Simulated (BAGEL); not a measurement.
# C2H2FSi (SMILES C#C[SiH]F) at ROHF/6-31G(d) (density fitting with qzvpp-jkfit, spherical functions)

Aim: the vertical doublet–quartet gap of C2H2FSi at ROHF/6-31G* (density fitting with qzvpp-jkfit, spherical functions), from 2 runs. 

The results are computed with BAGEL 1.2.2.

1 further run of the same task is left out (set aside as unsound or not needed). Runs told in other sessions of the task aren't counted.

### 1 Starting point

The species is C2H2FSi (6 atoms), meant as a doublet with charge 0. As SMILES, `C#C[SiH]F`. The shape is that of a PBE0-D4/def2-TZVP optimisation.

Bond lengths: C1–C2 1.209 Å, C2–Si3 1.806 Å, Si3–F4 1.599 Å, C1–H5 1.066 Å, Si3–H6 1.485 Å. Angles: C1–C2–Si3 173.2°, C2–Si3–F4 109.8°, C2–C1–H5 179.1°, C2–Si3–H6 111.2°, F4–Si3–H6 108.3°.

### 2 A single-point energy at ROHF/6-31G(d) (density fitting with qzvpp-jkfit, spherical functions)

The input, input.json:

```json
{ "bagel" : [

{
  "title" : "molecule",
  "basis" : "6-31gs.json",
  "df_basis" : "qzvpp-jkfit",
  "angstrom" : true,
  "geometry" : [
    { "atom" : "C", "xyz" : [    0.118100,   -0.680000,   -1.605700 ] },
    { "atom" : "C", "xyz" : [    0.120400,   -0.213700,   -0.490100 ] },
    { "atom" : "Si", "xyz" : [    0.338300,    0.466700,    1.168800 ] },
    { "atom" : "F", "xyz" : [   -0.478000,   -0.412300,    2.226800 ] },
    { "atom" : "H", "xyz" : [    0.100300,   -1.089200,   -2.590300 ] },
    { "atom" : "H", "xyz" : [   -0.157100,    1.864400,    1.244300 ] }
  ]
},
{ "title" : "rohf", "nopen" : 1 },
{ "title" : "print", "file" : "orbitals.molden", "orbitals" : true }

]}
```

The basis set 6-31G* is read from a file made from the Basis Set Exchange's data (not shown).

Command:

```bash
$ BAGEL_NUM_THREADS=1 BAGEL input.json > input.out
```

Log:

```text
* using 1 threads per process

  ===============================================================
  ===============================================================

  *** Geometry ***

  { "atom" : "C", "xyz" : [      0.223177,     -1.285014,     -3.034333 ] },
  { "atom" : "C", "xyz" : [      0.227523,     -0.403834,     -0.926155 ] },
  { "atom" : "Si", "xyz" : [      0.639294,      0.881935,      2.208712 ] },
  { "atom" : "F", "xyz" : [     -0.903289,     -0.779134,      4.208042 ] },
  { "atom" : "H", "xyz" : [      0.189540,     -2.058290,     -4.894958 ] },
  { "atom" : "H", "xyz" : [     -0.296876,      3.523205,      2.351386 ] },

  Number of auxiliary basis functions:      391

  Since a DF basis is specified, we compute 2- and 3-index integrals:
    o Being stored without compression. Storage requirement is 0.013 GB

  Number of basis functions:       64
  Number of electrons      :       37

    * METHOD: MOLECULE                             0.14

  *** Open-shell HF ***

  === Nuclear Repulsion ===
   130.5760007012

      * DIIS with orbital gradients will be used.

  === ROHF iteration (6-31gs.json) ===
      0       -465.01580126          0.04543080           0.07
      1       -465.15176577          0.02668293           0.07
      2       -465.18958995          0.01568746           0.07
      3       -465.20921015          0.00194455           0.07
      4       -465.21001032          0.00103930           0.07
      5       -465.21030397          0.00034493           0.07
      6       -465.21038302          0.00013120           0.07
      7       -465.21040405          0.00004537           0.07
      8       -465.21041100          0.00001050           0.07
      9       -465.21041510          0.00000621           0.07
     10       -465.21041522          0.00000341           0.07
     11       -465.21041527          0.00000149           0.07
     12       -465.21041529          0.00000088           0.07
     13       -465.21041530          0.00000043           0.07
     14       -465.21041529          0.00000016           0.07
     15       -465.21041529          0.00000005           0.07
     16       -465.21041529          0.00000003           0.07
     17       -465.21041529          0.00000001           0.07
     18       -465.21041529          0.00000001           0.07
    * SCF iteration converged.

    * S^2 (ROHF) is 0.7500

    * Permanent dipole moment:
           (   -0.379259,    -0.147959,     0.703736) a.u.

    * METHOD: ROHF                                 1.44

    * METHOD: PRINT                                0.01

  ===============================================================
```

Wall time 1.8 s (1 thread of Arm Neoverse V1, shared host); peak memory 0.082 GiB.

### 3 The quartet at the same level

The input, calc.json:

```json
{ "bagel" : [

{
  "title" : "molecule",
  "basis" : "6-31gs.json",
  "df_basis" : "qzvpp-jkfit",
  "angstrom" : true,
  "geometry" : [
    { "atom" : "C", "xyz" : [    0.118100,   -0.680000,   -1.605700 ] },
    { "atom" : "C", "xyz" : [    0.120400,   -0.213700,   -0.490100 ] },
    { "atom" : "Si", "xyz" : [    0.338300,    0.466700,    1.168800 ] },
    { "atom" : "F", "xyz" : [   -0.478000,   -0.412300,    2.226800 ] },
    { "atom" : "H", "xyz" : [    0.100300,   -1.089200,   -2.590300 ] },
    { "atom" : "H", "xyz" : [   -0.157100,    1.864400,    1.244300 ] }
  ]
},
{
  "title" : "rohf",
  "nopen" : 3
},
{
  "title" : "print",
  "file" : "orbitals.molden",
  "orbitals" : true
}

]}
```

The basis set 6-31G* is read from a file made from the Basis Set Exchange's data (not shown).

Command:

```bash
$ BAGEL_NUM_THREADS=1 BAGEL calc.json > calc.out
```

Log:

```text
* using 1 threads per process

  ===============================================================
  ===============================================================

  *** Geometry ***

  { "atom" : "C", "xyz" : [      0.223177,     -1.285014,     -3.034333 ] },
  { "atom" : "C", "xyz" : [      0.227523,     -0.403834,     -0.926155 ] },
  { "atom" : "Si", "xyz" : [      0.639294,      0.881935,      2.208712 ] },
  { "atom" : "F", "xyz" : [     -0.903289,     -0.779134,      4.208042 ] },
  { "atom" : "H", "xyz" : [      0.189540,     -2.058290,     -4.894958 ] },
  { "atom" : "H", "xyz" : [     -0.296876,      3.523205,      2.351386 ] },

  Number of auxiliary basis functions:      391

  Since a DF basis is specified, we compute 2- and 3-index integrals:
    o Being stored without compression. Storage requirement is 0.013 GB

  Number of basis functions:       64
  Number of electrons      :       37

    * METHOD: MOLECULE                             0.14

  *** Open-shell HF ***

  === Nuclear Repulsion ===
   130.5760007012

      * DIIS with orbital gradients will be used.

  === ROHF iteration (6-31gs.json) ===
      0       -464.83769103          0.04224640           0.07
      1       -464.97243036          0.02607083           0.07
      2       -465.01675947          0.01567991           0.07
      3       -465.03911344          0.00248681           0.07
      4       -465.04283103          0.00149034           0.07
      5       -465.04470790          0.00110001           0.07
      6       -465.04623517          0.00066466           0.07
      7       -465.04681902          0.00044663           0.07
      8       -465.04709654          0.00025459           0.07
      9       -465.04714940          0.00017597           0.07
     10       -465.04718026          0.00013939           0.07
     11       -465.04720286          0.00012937           0.07
     12       -465.04722823          0.00012378           0.07
     13       -465.04727926          0.00011668           0.07
     14       -465.04735030          0.00010716           0.07
     15       -465.04741649          0.00009656           0.07
     16       -465.04746769          0.00008455           0.07
     17       -465.04750064          0.00007088           0.07
     18       -465.04751782          0.00005784           0.07
     19       -465.04753145          0.00004138           0.07
     20       -465.04753678          0.00002652           0.07
     21       -465.04753876          0.00001954           0.07
     22       -465.04754042          0.00001601           0.07
     23       -465.04754192          0.00001314           0.07
     24       -465.04754315          0.00001055           0.07
     25       -465.04754401          0.00000846           0.07
     26       -465.04754443          0.00000728           0.07
     27       -465.04754458          0.00000660           0.07
     28       -465.04754466          0.00000588           0.07
     29       -465.04754475          0.00000512           0.07
     30       -465.04754483          0.00000398           0.07
     31       -465.04754492          0.00000303           0.07
     32       -465.04754498          0.00000248           0.07
     33       -465.04754501          0.00000219           0.07
     34       -465.04754504          0.00000187           0.07
     35       -465.04754505          0.00000155           0.07
     36       -465.04754507          0.00000109           0.07
     37       -465.04754508          0.00000073           0.07
     38       -465.04754509          0.00000054           0.07
     39       -465.04754509          0.00000041           0.07
     40       -465.04754509          0.00000035           0.07
     41       -465.04754509          0.00000026           0.07
     42       -465.04754509          0.00000020           0.07
     43       -465.04754509          0.00000017           0.07
     44       -465.04754509          0.00000015           0.07
     45       -465.04754509          0.00000014           0.07
     46       -465.04754509          0.00000013           0.07
     47       -465.04754509          0.00000011           0.07
     48       -465.04754509          0.00000010           0.07
     49       -465.04754509          0.00000008           0.07
     50       -465.04754509          0.00000006           0.07
     51       -465.04754509          0.00000005           0.07
     52       -465.04754509          0.00000004           0.07
     53       -465.04754509          0.00000003           0.07
     54       -465.04754509          0.00000002           0.07
     55       -465.04754509          0.00000002           0.07
     56       -465.04754509          0.00000002           0.07
     57       -465.04754509          0.00000002           0.07
     58       -465.04754509          0.00000001           0.07
     59       -465.04754509          0.00000001           0.07
     60       -465.04754509          0.00000001           0.07
     61       -465.04754509          0.00000001           0.07
    * SCF iteration converged.

    * S^2 (ROHF) is 3.7500

    * Permanent dipole moment:
           (   -0.349570,    -0.059797,     0.962230) a.u.

    * METHOD: ROHF                                 4.51

    * METHOD: PRINT                                0.01

  ===============================================================
```

Run time: 4.8 s. Hardware: 1 thread of Arm Neoverse V1, shared host; peak memory 0.082 GiB.

### 4 Outcome

At ROHF/6-31G* (density fitting with qzvpp-jkfit, spherical functions):

| quantity | value |
| --- | --- |
| doublet: total energy | -465.21042 Eh |
| doublet: dipole moment | 2.07 D |
| doublet: ⟨S²⟩ | 0.750 |
| quartet: total energy | -465.04755 Eh |
| quartet: dipole moment | 2.61 D |
| quartet: ⟨S²⟩ | 3.750 |
| vertical energy of the quartet above the doublet | 4.432 eV |

**Reading.** At this shape the quartet lies 4.43 eV (428 kJ/mol) above the doublet.
